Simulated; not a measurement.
# HF/3-21G run of C3O2 (carbon suboxide)

What is the electronic atomisation energy of C3O2 (carbon suboxide) at HF/3-21G? 

Program for the calculation: unnamed code.

39 further runs of the same task are left out: 5 that didn't finish, 34 set aside as unsound or not needed.

## 1. Starting point

C3O2: 5 atoms, total charge 0, spin state singlet. As SMILES, `O=C=C=C=O`. Geometry: relaxed at PBE0-D4/def2-TZVP.

Bond lengths: O1–C2 1.155 Å, C2–C3 1.272 Å, C3–C4 1.272 Å, C4–O5 1.155 Å. Angles: O1–C2–C3 180.0°, C2–C3–C4 179.9°, C3–C4–O5 180.0°.

## 2. The energy at HF/3-21G

The input, in.yaml:

```yaml
crystal:
  periodic: [false, false, false]
  atoms:
    - {symbol: O, position_ang: [0.309400, -2.066800, 1.252900]}
    - {symbol: C, position_ang: [0.166300, -1.090000, 0.652600]}
    - {symbol: C, position_ang: [0.008600, -0.014800, -0.008100]}
    - {symbol: C, position_ang: [-0.146600, 1.060500, -0.669200]}
    - {symbol: O, position_ang: [-0.287900, 2.037500, -1.269700]}
basis:
  gaussian:
    orbitals: 3-21G.json
hamiltonian:
  xc: hf
accuracy: high
output: {orbitals: {seedname: orbitals}}
```

The basis set 3-21G is read from a file made from the Basis Set Exchange's data (not shown).

Launch:

```console
$ dft run in.yaml --threads 1 --pin off --max-ram 3480MiB --events-out events.jsonl --progress --plain --runs-dir runs
```

The program printed:

```text
Warning: RAYON_NUM_THREADS=1 ignored (pool sized by the plan → 1); use --threads N
Functional definition: HF
  name "HF"
  exchange = exact_x
  correlation = 0
907 factors; integrals over basis functions are off by at most 5.5e-9 eV
mean field evaluation 1: about -7120.8893 eV, gradient 3.6e1 eV
mean field evaluation 2: about -7121.2865 eV, gradient 3.7e1 eV
mean field evaluation 4: about -7124.0974 eV, gradient 4.6e0 eV
mean field evaluation 8: about -7124.1623 eV, gradient 7.6e-2 eV
mean field evaluation 16: about -7124.1623 eV, gradient 3.5e-8 eV
mean field -7124.16228519 eV, -261.8081350501 hartree, gradient 3.5e-8 eV, S^2 0.000000; 0 other end points of the search recorded, 0 dependent functions left out
reference -7124.16228519 eV, -261.8081350501 hartree; 17, 17 occupied and 28, 28 virtual orbitals, 907 factors
Total energy: -7124.16228519 eV, -261.8081350501 hartree
```

Wall time 0.34 s (1 thread of Arm Neoverse V2, shared host).

## 3. The C atom

The input, in.yaml:

```yaml
crystal:
  periodic: [false, false, false]
  atoms:
    - symbol: C
      position_ang: [0.000000, 0.000000, 0.000000]
basis:
  gaussian:
    orbitals: 3-21G.json
total_charge: 0
magnetization:
  spin_polarized: true
  initial_magnetization: 2
hamiltonian:
  xc: hf
accuracy: high
```

The basis set 3-21G is read from a file made from the Basis Set Exchange's data (not shown).

Run the same way, it converges to -37.48107 Eh (log not shown).

## 4. The O atom, same level

The input, molecule.yaml:

```yaml
crystal:
  periodic: [false, false, false]
  atoms:
    - {symbol: O, position_ang: [0.000000, 0.000000, 0.000000]}
basis:
  gaussian: {orbitals: 3-21G.json}
accuracy: high
magnetization: {spin_polarized: true, initial_magnetization: 2}
hamiltonian: {xc: hf}
```

The basis set 3-21G is read from a file made from the Basis Set Exchange's data (not shown).

Run the same way, it converges to -74.39366 Eh (log not shown).

## 5. Outcome

Level: HF/3-21G.

| quantity | value |
| --- | --- |
| molecule: total energy | -261.80814 Eh |
| molecule: HOMO energy | -10.84 eV |
| molecule: LUMO energy | 2.17 eV |
| molecule: HOMO–LUMO gap | 13.01 eV |
| C atom: total energy | -37.48107 Eh |
| C atom: ⟨S²⟩ | 2.001 |
| O atom: total energy | -74.39366 Eh |
| O atom: ⟨S²⟩ | 2.001 |
| electronic atomisation energy | 15.718 eV |

Taking the molecule apart into free atoms costs 15.72 eV (362 kcal/mol), before zero-point energy and without spin-orbit coupling. Hartree–Fock lacks the correlation of the bonding pairs, which as a rule makes this value much too low; in minimal bases other errors can mask that. The basis has no polarisation functions, which makes bonds too weak.
